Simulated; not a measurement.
# ZnC3: one candidate of a structure search, part 2 of 4

Aim: relax a trial structure of ZnC3 and see where it ends.

DFT PBE, scalar-relativistic, plane waves, PAW.

### 4 Rough relaxation on the coarse mesh

File input.yaml:

```yaml
crystal:
  lattice:
    - [3.34983532, 0.0, 0.0]
    - [-1.67491766, 2.90104249, 0.0]
    - [0.0, 0.0, 4.51802427]
  atoms:
    - { symbol: Zn, position: [0.0, 0.0, 0.5] }
    - { symbol: C, position: [0.5, 0.0, 0.0] }
    - { symbol: C, position: [0.0, 0.5, 0.0] }
    - { symbol: C, position: [0.5, 0.5, 0.0] }
basis:
  ecutwfc: 420
kpoints:
  mp_grid: { grid: [6, 6, 4] }
hamiltonian:
  xc: pbe
scf:
  occupations: { method: gaussian, width: 0.1 }
  lower_state_search: "off"
output:
  forces: true
  stress: true
  eigenvalues: true
relax:
  adjacent_minimum: "off"
  f_tol: 0.04
  max_steps: 70
  cell: { stress_tol: 0.4 }
```

Started as:

```sh
$ dft run input.yaml --threads 1 --pin off --max-ram 2560MiB --backend cpu --events-out ev --progress --plain --runs-dir out
```

The program printed:

```text
Warning: RAYON_NUM_THREADS=1 ignored (pool sized by the plan → 1); use --threads N
Engine: dft, aarch64-unknown-linux-gnu
Pseudopotentials: kind: paw
Pseudopotential: Zn, paw, valence charge 12, recommended cutoff 420 eV (normal), Zn.paw
Pseudopotential: C, paw, valence charge 4, recommended cutoff 420 eV (normal), C.paw
Functional definition: PBE
  parameter kappa = 0.804
  parameter beta = 0.06672455060314922
  exchange = pbe_x(kappa = kappa, mu = beta*pi^2/3)
  correlation = pbe_c(beta = beta)
Crystal: 4 atoms, lattice volume = 43.906 Å³
Basis set: ecut = 420 eV, 891 PW (Γ), exchange–correlation on 48×48×64 points (8 copies of the dense FFT grid, shifted against one another)
Bands: 16, of which v1, the nominal top of the filled ones, is band 12 counted from 1 (11 counted from 0)
Symmetry: 24 space group operations
Space group: P6/mmm (ITA 191), of the structure as read, at distance tolerance 3.5e-5 Å
k-points: 21 of 144
Non-local potential: Zn, projectors of the file, l = 0: 2, l = 1: 2, l = 2: 3, l = 3: 1
Non-local potential: C, projectors of the file, l = 0: 2, l = 1: 2, l = 2: 1
PAW form: soft (Blöchl's): semilocal exchange-correlation on the pseudo side does not see the compensation charge
PAW one-centre angular grid: Zn, 590 points (default); XC on 64 Gauss nodes
PAW one-centre angular grid: C, 110 points (default); XC on 64 Gauss nodes
Initial density: superposition of atomic densities (neutral atoms: chi_scale 0, normalization atom), corrected by the library's trained network
Initial wavefunctions: pseudopotential atomic-orbital guess
Functional: x = pbe(κ = 0.804, μ = 0.2195149727645171), c = pbe(β = 0.06672455060314922)
SCF iter   1: F=—  HF=-4062.311976 eV  |F-HF|=—  |Δ(HF+E_count)|=         —  Δρ=1.44e-2  dr2=1.35e-1  ethr=1.77e-3  ⟨swp⟩=4.9  Hψ=1517  notcnv=0
preconditioner: auto → none  [metal: Δε(μ)=0.023 eV  Ē_g=10.075 eV  σ=0.100 eV  W_gap=0.13  n_scr=8 (ndim 8)  ℏωp=27.5 eV  f_vac=0.000  D(μ)=2.99/eV (n_scr^D=22)  sad-step TF]
SCF iter   2: F=—  HF=-4062.299846 eV  |F-HF|=—  |Δ(HF+E_count)|=   1.21e-2  Δρ=9.71e-3  dr2=8.45e-2  ethr=5.64e-4  ⟨swp⟩=1.0  Hψ=504  notcnv=0
SCF iter   3: F=—  HF=-4062.275558 eV  |F-HF|=—  |Δ(HF+E_count)|=   2.43e-2  Δρ=1.07e-3  dr2=3.10e-4  ethr=3.52e-4  ⟨swp⟩=2.3  Hψ=586  notcnv=0
SCF iter   4: F=—  HF=-4062.275977 eV  |F-HF|=—  |Δ(HF+E_count)|=   4.19e-4  Δρ=9.59e-4  dr2=1.89e-4  ethr=1.29e-6  ⟨swp⟩=2.0  Hψ=732  notcnv=0  defer=3
SCF iter   5: F=—  HF=-4062.275949 eV  |F-HF|=—  |Δ(HF+E_count)|=   2.77e-5  Δρ=3.05e-4  dr2=3.76e-5  ethr=7.87e-7  ⟨swp⟩=2.0  Hψ=516  notcnv=0  defer=3
SCF iter   6: F=—  HF=-4062.275950 eV  |F-HF|=—  |Δ(HF+E_count)|=   9.95e-7  Δρ=1.19e-4  dr2=6.15e-6  ethr=1.57e-7  ⟨swp⟩=2.0  Hψ=449  notcnv=0  defer=3
SCF iter   7: F=—  HF=-4062.275949 eV  |F-HF|=—  |Δ(HF+E_count)|=   1.59e-6  Δρ=2.70e-5  dr2=2.95e-7  ethr=2.56e-8  ⟨swp⟩=2.0  Hψ=508  notcnv=0  defer=3
SCF iter   8: F=-4062.275949 eV  HF=-4062.275949 eV  |F-HF|=7.12e-9  |Δ(HF+E_count)|=   7.95e-8  Δρ=3.25e-6  dr2=4.08e-9  ethr=4.17e-10  ⟨swp⟩=6.4  Hψ=1535  notcnv=0
SCF 1 converged in 8 iterations: F = -4062.275949 eV  dr2 = 4.08e-9
relax step   1: F+E_penalty+E_count = -4062.27594878 eV  Δ(F+E_penalty+E_count) = +0.000e0 eV  max|allowed force component| = 3.517e-30 eV/Å  Δτ_max = 0.0000 Å  P = -9.704 GPa  Ω = 43.906 Å³  (8 SCF iters, dr2 threshold 1.00e-7 eV, accepted)
Crystal: 4 atoms, lattice volume = 44.240 Å³
Basis set: ecut = 420 eV, 915 PW (Γ), exchange–correlation on 48×48×64 points (8 copies of the dense FFT grid, shifted against one another)
Initial density: handed on by an earlier stage of this run
Initial wavefunctions: those handed on with the density
iter 1 solved again at ethr=7.85e-5 eV; its pass at ethr=3.10e-3 eV (dr2=1.88e-2 eV) is discarded
SCF iter   1: F=—  HF=-4062.558787 eV  |F-HF|=—  |Δ(HF+E_count)|=         —  Δρ=6.22e-3  dr2=1.91e-2  ethr=7.85e-5  ⟨swp⟩=1.4  Hψ=2606  notcnv=0
preconditioner: auto → none  [metal: Δε(μ)=0.088 eV  Ē_g=10.183 eV  σ=0.100 eV  W_gap=0.46  n_scr=8 (ndim 8)  ℏωp=27.3 eV  f_vac=0.000  D(μ)=2.13/eV (n_scr^D=22)]
SCF iter   2: F=—  HF=-4062.553941 eV  |F-HF|=—  |Δ(HF+E_count)|=   4.85e-3  Δρ=2.90e-3  dr2=3.10e-3  ethr=7.85e-5  ⟨swp⟩=1.0  Hψ=337  notcnv=0
SCF iter   3: F=—  HF=-4062.553599 eV  |F-HF|=—  |Δ(HF+E_count)|=   3.42e-4  Δρ=1.06e-3  dr2=3.15e-4  ethr=1.29e-5  ⟨swp⟩=2.3  Hψ=589  notcnv=0
SCF iter   4: F=—  HF=-4062.553380 eV  |F-HF|=—  |Δ(HF+E_count)|=   2.19e-4  Δρ=3.66e-4  dr2=2.88e-5  ethr=1.31e-6  ⟨swp⟩=2.2  Hψ=567  notcnv=0
SCF iter   5: F=—  HF=-4062.553437 eV  |F-HF|=—  |Δ(HF+E_count)|=   5.67e-5  Δρ=7.93e-5  dr2=2.54e-6  ethr=1.20e-7  ⟨swp⟩=2.0  Hψ=539  notcnv=0
SCF iter   6: F=-4062.553436 eV  HF=-4062.553436 eV  |F-HF|=2.04e-7  |Δ(HF+E_count)|=   7.86e-7  Δρ=2.65e-5  dr2=2.88e-7  ethr=1.67e-9  ⟨swp⟩=6.7  Hψ=1728  notcnv=0
SCF 2 converged in 6 iterations: F = -4062.553436 eV  dr2 = 2.88e-7
relax step   2: F+E_penalty+E_count = -4062.55343560 eV  Δ(F+E_penalty+E_count) = -2.775e-1 eV  max|allowed force component| = 4.602e-31 eV/Å  Δτ_max = 0.0000 Å  P = -4.910 GPa  Ω = 44.240 Å³  energy of the carried Pulay correction = -1.300e-3 eV  (6 SCF iters, dr2 threshold 4.00e-7 eV, accepted)
Crystal: 4 atoms, lattice volume = 45.170 Å³
Basis set: ecut = 420 eV, 905 PW (Γ), exchange–correlation on 48×48×64 points (8 copies of the dense FFT grid, shifted against one another)
iter 1 solved again at ethr=1.91e-4 eV; its pass at ethr=3.10e-3 eV (dr2=4.58e-2 eV) is discarded
SCF iter   1: F=—  HF=-4062.740119 eV  |F-HF|=—  |Δ(HF+E_count)|=         —  Δρ=4.82e-3  dr2=4.54e-2  ethr=1.91e-4  ⟨swp⟩=1.0  Hψ=2646  notcnv=0
preconditioner: auto → none  [metal: Δε(μ)=0.099 eV  Ē_g=10.220 eV  σ=0.100 eV  W_gap=0.49  n_scr=8 (ndim 8)  ℏωp=27.1 eV  f_vac=0.000  D(μ)=2.53/eV (n_scr^D=22)]
SCF iter   2: F=—  HF=-4062.730624 eV  |F-HF|=—  |Δ(HF+E_count)|=   9.49e-3  Δρ=1.74e-3  dr2=8.41e-4  ethr=1.89e-4  ⟨swp⟩=2.0  Hψ=375  notcnv=0
SCF iter   3: F=—  HF=-4062.730656 eV  |F-HF|=—  |Δ(HF+E_count)|=   3.19e-5  Δρ=6.68e-4  dr2=1.62e-4  ethr=3.50e-6  ⟨swp⟩=2.1  Hψ=651  notcnv=0
SCF iter   4: F=—  HF=-4062.730645 eV  |F-HF|=—  |Δ(HF+E_count)|=   1.14e-5  Δρ=5.55e-4  dr2=6.48e-5  ethr=6.73e-7  ⟨swp⟩=2.8  Hψ=692  notcnv=0
SCF iter   5: F=—  HF=-4062.730628 eV  |F-HF|=—  |Δ(HF+E_count)|=   1.62e-5  Δρ=7.00e-5  dr2=1.37e-6  ethr=2.70e-7  ⟨swp⟩=2.2  Hψ=504  notcnv=0
SCF iter   6: F=-4062.730629 eV  HF=-4062.730629 eV  |F-HF|=2.27e-8  |Δ(HF+E_count)|=   5.30e-7  Δρ=2.86e-5  dr2=1.79e-7  ethr=1.67e-9  ⟨swp⟩=7.1  Hψ=1797  notcnv=0
SCF 3 converged in 6 iterations: F = -4062.730629 eV  dr2 = 1.79e-7
relax step   3: F+E_penalty+E_count = -4062.73062893 eV  Δ(F+E_penalty+E_count) = -1.772e-1 eV  max|allowed force component| = 8.052e-29 eV/Å  Δτ_max = 0.0000 Å  P = -4.455 GPa  Ω = 45.170 Å³  energy of the carried Pulay correction = -3.921e-3 eV  (6 SCF iters, dr2 threshold 4.00e-7 eV, accepted)
[... from here on, the SCF cycles and remarks between the steps are left out ...]
relax step   4: F+E_penalty+E_count = -4063.00159101 eV  Δ(F+E_penalty+E_count) = -2.710e-1 eV  max|allowed force component| = 6.512e-31 eV/Å  Δτ_max = 0.0000 Å  P = +1.737 GPa  Ω = 43.462 Å³  energy of the carried Pulay correction = -6.008e-4 eV  (9 SCF iters, dr2 threshold 4.00e-7 eV, accepted)
relax step   5: F+E_penalty+E_count = -4063.08206621 eV  Δ(F+E_penalty+E_count) = -8.048e-2 eV  max|allowed force component| = 8.361e-31 eV/Å  Δτ_max = 0.0000 Å  P = +2.806 GPa  Ω = 44.323 Å³  energy of the carried Pulay correction = -3.119e-3 eV  (6 SCF iters, dr2 threshold 4.00e-7 eV, accepted)
relax step   6: F+E_penalty+E_count = -4063.09440009 eV  Δ(F+E_penalty+E_count) = -1.233e-2 eV  max|allowed force component| = 6.787e-30 eV/Å  Δτ_max = 0.0000 Å  P = -1.462 GPa  Ω = 46.437 Å³  energy of the carried Pulay correction = -8.275e-3 eV  (6 SCF iters, dr2 threshold 4.00e-7 eV, accepted)
relax step   7: F+E_penalty+E_count = -4063.09805700 eV  Δ(F+E_penalty+E_count) = -3.657e-3 eV  max|allowed force component| = 7.509e-31 eV/Å  Δτ_max = 0.0000 Å  P = +0.196 GPa  Ω = 45.853 Å³  energy of the carried Pulay correction = -6.931e-3 eV  (6 SCF iters, dr2 threshold 4.00e-7 eV, accepted)
relax step   8: F+E_penalty+E_count = -4063.21404688 eV  Δ(F+E_penalty+E_count) = -1.160e-1 eV  max|allowed force component| = 9.142e-31 eV/Å  Δτ_max = 0.0000 Å  P = +2.341 GPa  Ω = 45.853 Å³  stress off target by 6.17e0 GPa  SCF on the basis re-selected at this cell (its energy is not comparable with the rows above)  (6 SCF iters)
relax step   9: F+E_penalty+E_count = -4063.26432606 eV  Δ(F+E_penalty+E_count) = -5.028e-2 eV  max|allowed force component| = 6.389e-31 eV/Å  Δτ_max = 0.0000 Å  P = +1.022 GPa  Ω = 47.731 Å³  energy of the carried Pulay correction = -5.525e-3 eV  (6 SCF iters, dr2 threshold 4.00e-7 eV, accepted)
relax step  10: F+E_penalty+E_count = -4063.29045103 eV  Δ(F+E_penalty+E_count) = -2.612e-2 eV  max|allowed force component| = 3.780e-30 eV/Å  Δτ_max = 0.0000 Å  P = +0.705 GPa  Ω = 49.371 Å³  energy of the carried Pulay correction = -1.145e-2 eV  (6 SCF iters, dr2 threshold 4.00e-7 eV, accepted)
relax step  11: F+E_penalty+E_count = -4063.29928251 eV  Δ(F+E_penalty+E_count) = -8.831e-3 eV  max|allowed force component| = 8.419e-30 eV/Å  Δτ_max = 0.0000 Å  P = +0.276 GPa  Ω = 51.054 Å³  energy of the carried Pulay correction = -1.865e-2 eV  (7 SCF iters, dr2 threshold 4.00e-7 eV, accepted)
relax step  12: F+E_penalty+E_count = -4063.29720716 eV  Δ(F+E_penalty+E_count) = +2.075e-3 eV  max|allowed force component| = 8.184e-30 eV/Å  Δτ_max = 0.0000 Å  P = -0.083 GPa  Ω = 51.754 Å³  energy of the carried Pulay correction = -2.200e-2 eV  (6 SCF iters, dr2 threshold 4.00e-7 eV, accepted)
relax step  13: F+E_penalty+E_count = -4063.34303639 eV  Δ(F+E_penalty+E_count) = -4.583e-2 eV  max|allowed force component| = 9.187e-30 eV/Å  Δτ_max = 0.0000 Å  P = +0.384 GPa  Ω = 51.754 Å³  stress off target by 1.64e0 GPa  SCF on the basis re-selected at this cell (its energy is not comparable with the rows above)  (7 SCF iters)
relax step  14: F+E_penalty+E_count = -4063.35419451 eV  Δ(F+E_penalty+E_count) = -1.116e-2 eV  max|allowed force component| = 4.210e-30 eV/Å  Δτ_max = 0.0000 Å  P = +0.187 GPa  Ω = 53.470 Å³  energy of the carried Pulay correction = -4.218e-3 eV  (7 SCF iters, dr2 threshold 4.00e-7 eV, accepted)
relax step  15: F+E_penalty+E_count = -4063.35859015 eV  Δ(F+E_penalty+E_count) = -4.396e-3 eV  max|allowed force component| = 1.068e-30 eV/Å  Δτ_max = 0.0000 Å  P = +0.279 GPa  Ω = 55.062 Å³  energy of the carried Pulay correction = -8.905e-3 eV  (9 SCF iters, dr2 threshold 4.00e-7 eV, accepted)
relax step  16: F+E_penalty+E_count = -4063.35543299 eV  Δ(F+E_penalty+E_count) = +3.157e-3 eV  max|allowed force component| = 1.974e-30 eV/Å  Δτ_max = 0.0000 Å  P = -0.050 GPa  Ω = 56.412 Å³  energy of the carried Pulay correction = -1.345e-2 eV  (7 SCF iters, dr2 threshold 4.00e-7 eV, accepted)
relax step  17: F+E_penalty+E_count = -4063.37850752 eV  Δ(F+E_penalty+E_count) = -2.307e-2 eV  max|allowed force component| = 5.257e-30 eV/Å  Δτ_max = 0.0000 Å  P = +0.149 GPa  Ω = 56.412 Å³  stress off target by 6.50e-1 GPa  SCF on the basis re-selected at this cell (its energy is not comparable with the rows above)  (8 SCF iters)
relax step  18: F+E_penalty+E_count = -4063.37960166 eV  Δ(F+E_penalty+E_count) = -1.094e-3 eV  max|allowed force component| = 6.697e-31 eV/Å  Δτ_max = 0.0000 Å  P = +0.132 GPa  Ω = 57.689 Å³  energy of the carried Pulay correction = -2.960e-3 eV  (6 SCF iters, dr2 threshold 4.00e-7 eV, accepted)
relax step  19: F+E_penalty+E_count = -4063.37774288 eV  Δ(F+E_penalty+E_count) = +1.859e-3 eV  max|allowed force component| = 1.147e-28 eV/Å  Δτ_max = 0.0000 Å  P = +0.022 GPa  Ω = 58.881 Å³  energy of the carried Pulay correction = -6.029e-3 eV  (7 SCF iters, accepted)
Basis set: ecut = 420 eV, 1153 PW (Γ), exchange–correlation on 48×48×100 points (8 copies of the dense FFT grid, shifted against one another)
iter 1 solved again at ethr=1.71e-7 eV; its pass at ethr=3.10e-3 eV (dr2=4.10e-5 eV) is discarded
SCF iter   1: F=—  HF=-4063.383287 eV  |F-HF|=—  |Δ(HF+E_count)|=         —  Δρ=4.69e-4  dr2=1.39e-5  ethr=1.71e-7  ⟨swp⟩=3.4  Hψ=2621  notcnv=0
preconditioner: auto → LDOS  [metal: Δε(μ)=0.002 eV  Ē_g=10.390 eV  σ=0.100 eV  W_gap=0.01  n_scr=4 (ndim 8)  ℏωp=23.7 eV  f_vac=0.032  D(μ)=2.63/eV (n_scr^D=24)  β→1.0]
SCF iter   2: F=—  HF=-4063.385488 eV  |F-HF|=—  |Δ(HF+E_count)|=   2.20e-3  Δρ=6.89e-5  dr2=4.17e-6  ethr=5.80e-8  ⟨swp⟩=2.0  Hψ=595  notcnv=0
SCF iter   3: F=—  HF=-4063.385484 eV  |F-HF|=—  |Δ(HF+E_count)|=   3.85e-6  Δρ=8.31e-5  dr2=2.34e-6  ethr=1.74e-8  ⟨swp⟩=2.0  Hψ=493  notcnv=0
SCF iter   4: F=—  HF=-4063.385486 eV  |F-HF|=—  |Δ(HF+E_count)|=   1.42e-6  Δρ=1.67e-5  dr2=1.16e-7  ethr=9.73e-9  ⟨swp⟩=2.0  Hψ=474  notcnv=0
SCF iter   5: F=—  HF=-4063.385486 eV  |F-HF|=—  |Δ(HF+E_count)|=   1.26e-8  Δρ=4.06e-6  dr2=6.75e-9  ethr=4.84e-10  ⟨swp⟩=2.0  Hψ=494  notcnv=0
SCF iter   6: F=-4063.385486 eV  HF=-4063.385486 eV  |F-HF|=1.16e-10  |Δ(HF+E_count)|=   3.71e-9  Δρ=6.64e-7  dr2=1.74e-10  ethr=1.07e-11  ⟨swp⟩=5.0  Hψ=1264  notcnv=0
SCF 20 converged in 6 iterations: F = -4063.385486 eV  dr2 = 1.74e-10
relax step  20: F+E_penalty+E_count = -4063.38548580 eV  Δ(F+E_penalty+E_count) = -7.743e-3 eV  max|allowed force component| = 1.112e-28 eV/Å  Δτ_max = 0.0000 Å  P = +0.078 GPa  Ω = 58.881 Å³  stress off target by 2.55e-1 GPa  SCF on the basis re-selected at this cell (its energy is not comparable with the rows above)  (6 SCF iters)
basis re-selected at this cell: Δ(F+E_penalty+E_count) = -7.743e-3 eV, ΔP = +0.056 GPa vs the last step (what re-selecting the basis moved, of the pressure what is left beyond the Pulay correction that the steps carried, after the strain that the cell walked since its last selection, with what the two solves' SCF thresholds leave and, on support functions, any second-order correction that the steps lacked; it is no measure of the basis error at this ecutwfc). The dense FFT grid was sized anew with the basis: this SCF ran on 24×24×50 points, the steps before it on 24×24×48, so part of this shift can come from that change (see relax.cell in the input reference). This SCF's stress stands 2.55e-1 GPa from its target on what of the cell is left free (relax.cell.stress_tol is 4.00e-1 GPa) and its largest allowed force component is 1.11e-28 eV/Å (relax.f_tol is 4.00e-2 eV/Å): within both
SCF converged after 6 iterations
Free energy (F): -4063.385486 eV
Harris-Foulkes:  -4063.385486 eV  (|F-HF|=1.16e-10)
Internal energy: -4063.372336 eV  (E = F + TS)
E sigma→0 (E₀):  -4063.378911 eV
Entropy (-TS):   -0.013150 eV (-3.287 meV/atom)
Fermi energy:    5.461096 eV
--- Per-component energies (eV) ---
  E_band       = -60.926278
  E_kinetic    = 394.607864
  E_local      = -2487.830240  (includes V_loc(G=0)·N_el)
  E_nonlocal   = 693.813978
  E_hartree    = 988.509814
  E_xc         = -277.495666
  E_vxc        = -225.169476  (∫ρ·V_xc dr)
  E_paw        = -2123.006155  (= ΣΔE_a)
  E_vpaw       = -413.368499  (= ΣTr[D̂ρ^β])
  E_aug_tail   = -0.000322  (compensation charges beyond the density's cutoff)
  E_ewald      = -1251.971610
  E_smearing   = -0.013150  (= −TS)
  E_closure    = -0.000000  (closes the sum)
  Σ components = -4063.385486   (vs F -4063.385486, Δ=0.00e0)
--- Forces (eV/Å), atoms counted from 1 ---
  atom   1  Zn    -0.00000000    -0.00000000     0.00000000
  atom   2  C      0.00000000     0.00000000    -0.00000000
  atom   3  C      0.00000000     0.00000000     0.00000000
  atom   4  C      0.00000000     0.00000000     0.00000000
  max |Σ_I F_I| component: 1.27e-28 eV/Å
--- Stress (GPa, compression-positive) ---
       -0.010013       0.000000      -0.000000
       -0.000000      -0.010013      -0.000000
       -0.000000      -0.000000       0.254750
  P = ⅓ Tr σ = 0.0782 GPa (0.782 kbar)
--- Band table (eV; the first three rows and the last of 21) ---
  k-point 0: bands = ["-15.8732", "-8.1643", "-3.5176", "-1.5789", "-1.2192", "-1.2192", "-1.0813", "-1.0813", "-1.0158", "-1.0158", "-0.1498", "4.2148", "4.2148", "6.2800", "9.7697", "9.7697"]
  k-point 1: bands = ["-15.8732", "-8.1642", "-3.5456", "-1.5768", "-1.2192", "-1.2192", "-1.0832", "-1.0832", "-1.0135", "-1.0135", "-0.0336", "4.2149", "4.2149", "5.7583", "9.7695", "9.7695"]
  k-point 2: bands = ["-15.8731", "-8.1643", "-3.5725", "-1.5750", "-1.2192", "-1.2192", "-1.0850", "-1.0850", "-1.0118", "-1.0118", "0.0890", "4.2148", "4.2148", "5.3354", "9.7685", "9.7685"]
  k-point 20: bands = ["-12.2844", "-12.2844", "-6.9708", "-1.2594", "-1.2594", "-1.1604", "-1.1604", "-1.1537", "1.3905", "1.3905", "3.1703", "3.1703", "5.8756", "7.5466", "7.6612", "7.6612"]
--- Relaxed structure (16 steps of the walk, 16 accepted, 4 SCFs on fresh bases) ---
  F+E_penalty+E_count = -4063.38548580 eV   max|allowed force component| = 1.112e-28 eV/Å   (the final SCF, on the basis selected at the relaxed cell)
  cell:  # Å, volume = 58.8812 Å³
    - [3.065470317103477, 0.0, 0.0]
    - [-1.5327351585517386, 2.65477516915875, 0.0]
    - [0.0, 0.0, 7.235221911353758]
  atoms:
    - { symbol: Zn, position: [-2.3241997948354675e-34, -1.326885829377262e-35, 0.5000000000000001] }
    - { symbol: C, position: [0.5, -7.282744698699311e-35, 0.0] }
    - { symbol: C, position: [0.0, 0.5, 0.0] }
    - { symbol: C, position: [0.5, 0.5, 0.0] }
```

It took 53 s on 1 thread of Arm Neoverse N1, shared host; peak memory 0.32 GiB.

The steps of the relaxation:

| step | E - E(step 1) (eV/cell) | largest force component (eV/Å) | pressure (GPa) | volume (Å³) |
| --- | --- | --- | --- | --- |
| 1 | 0.0000 | 0.0000 | -9.70 | 43.91 |
| 2 | -0.2775 | 0.0000 | -4.91 | 44.24 |
| 3 | -0.4547 | 0.0000 | -4.46 | 45.17 |
| 4 | -0.7256 | 0.0000 | 1.74 | 43.46 |
| 5 | -0.8061 | 0.0000 | 2.81 | 44.32 |
| 6 | -0.8185 | 0.0000 | -1.46 | 46.44 |
| 7 | -0.8221 | 0.0000 | 0.20 | 45.85 |
| 8 | -0.9381 | 0.0000 | 2.34 | 45.85 |
| 9 | -0.9884 | 0.0000 | 1.02 | 47.73 |
| 10 | -1.0145 | 0.0000 | 0.71 | 49.37 |
| 11 | -1.0233 | 0.0000 | 0.28 | 51.05 |
| 12 | -1.0213 | 0.0000 | -0.08 | 51.75 |
| 13 | -1.0671 | 0.0000 | 0.38 | 51.75 |
| 14 | -1.0782 | 0.0000 | 0.19 | 53.47 |
| 15 | -1.0826 | 0.0000 | 0.28 | 55.06 |
| 16 | -1.0795 | 0.0000 | -0.05 | 56.41 |
| 17 | -1.1026 | 0.0000 | 0.15 | 56.41 |
| 18 | -1.1037 | 0.0000 | 0.13 | 57.69 |
| 19 | -1.1018 | 0.0000 | 0.02 | 58.88 |
| 20 | -1.1095 | 0.0000 | 0.08 | 58.88 |

Step 1 is the start. Steps 8, 13, 17, 20 each repeat the geometry before them on a plane-wave basis chosen anew, so the energy can jump there without any move. The walk judges its steps with a correction for the finite basis (Pulay term) that this column leaves out, so accepted steps can climb here and lower ones be refused.

|  | before | after | change |
| --- | --- | --- | --- |
| a (Å) | 3.350 | 3.065 | -8.5 % |
| b (Å) | 3.350 | 3.065 | -8.5 % |
| c (Å) | 4.518 | 7.235 | +60.1 % |
| volume (Å³/atom) | 10.98 | 14.72 | +34.1 % |
| shortest distance (Å) | 1.675 | 1.533 | -8.5 % |
| space group (0.01 Å) | P6/mmm | P6/mmm | same |

The end holds layers, chains or molecules that no bond joins, and this functional has no dispersion term, so the space between them comes out too large.

The run keeps the 24 symmetry operations of the start, so it could not have lowered the symmetry.

### 5 Spin check on a coarse mesh

File input.yaml:

```yaml
crystal:
  lattice:
    - [3.0654703171, 0.0, 0.0]
    - [-1.5327351586, 2.6547751692, 0.0]
    - [0.0, 0.0, 7.2352219114]
  atoms:
    - { symbol: Zn, position: [0.0, 0.0, 0.5] }
    - { symbol: C, position: [0.5, 0.0, 0.0], spin: 1.0 }
    - { symbol: C, position: [0.0, 0.5, 0.0], spin: 1.0 }
    - { symbol: C, position: [0.5, 0.5, 0.0], spin: 1.0 }
basis:
  ecutwfc: 420
kpoints:
  mp_grid: { grid: [6, 6, 4] }
hamiltonian:
  xc: pbe
scf:
  occupations: { method: gaussian, width: 0.1 }
  lower_state_search: "off"
output:
  forces: true
  stress: true
  eigenvalues: true
  populations: true
magnetization:
  spin_polarized: true
```

Started as:

```sh
$ dft run input.yaml --threads 1 --pin off --max-ram 2560MiB --backend cpu --events-out ev --progress --plain --runs-dir out
```

The program printed (excerpt; [...] marks lines left out):

```text
[...]
SCF converged after 22 iterations
Magnetization: 0.0000 μB (12.0000 up, 12.0000 down)
Absolute magnetization: 0.0000 μB (∫|ρ↑−ρ↓|, with the PAW one-centre terms)
Spin contamination: 0.0000 ħ² per cell (⟨S²⟩ above its minimum at these occupations)
[...]
  k-point 0 ↑: bands = ["-15.8732", "-8.1643", "-3.5176", "-1.5789", "-1.2192", "-1.2192", "-1.0813", "-1.0813", "-1.0158", "-1.0158", "-0.1498", "4.2148", "4.2148", "6.2800", "9.7697", "9.7697", "10.1818", "15.2239"]
[...]
--- Löwdin populations: 4 sites ---
  site symbol       q [e]    m [muB]
     0     Zn     11.7248    -0.0000
     1      C      3.9531    -0.0000
     2      C      3.9531    -0.0000
     3      C      3.9531    -0.0000
  spilling = 0.017329 (of n_electrons = 24.000000)
```

Wall time 13 s (1 thread of Arm Neoverse N1, shared host); peak memory 0.32 GiB.

By site:

```
atom  Löwdin electrons
 Zn1             11.72
  C2              3.95
  C3              3.95
  C4              3.95
```

The Löwdin counts miss 0.42 of the 24 electrons, which the atomic orbitals do not span, so they are no charges.

The same cell is solved with trial moments on C. The largest site moment that stays is 0.00 μB and the cell's total 0.00 μB. The workflow keeps spin only above 0.25 μB on a site, so the next run goes without spin.

[end of part 2 of 4]
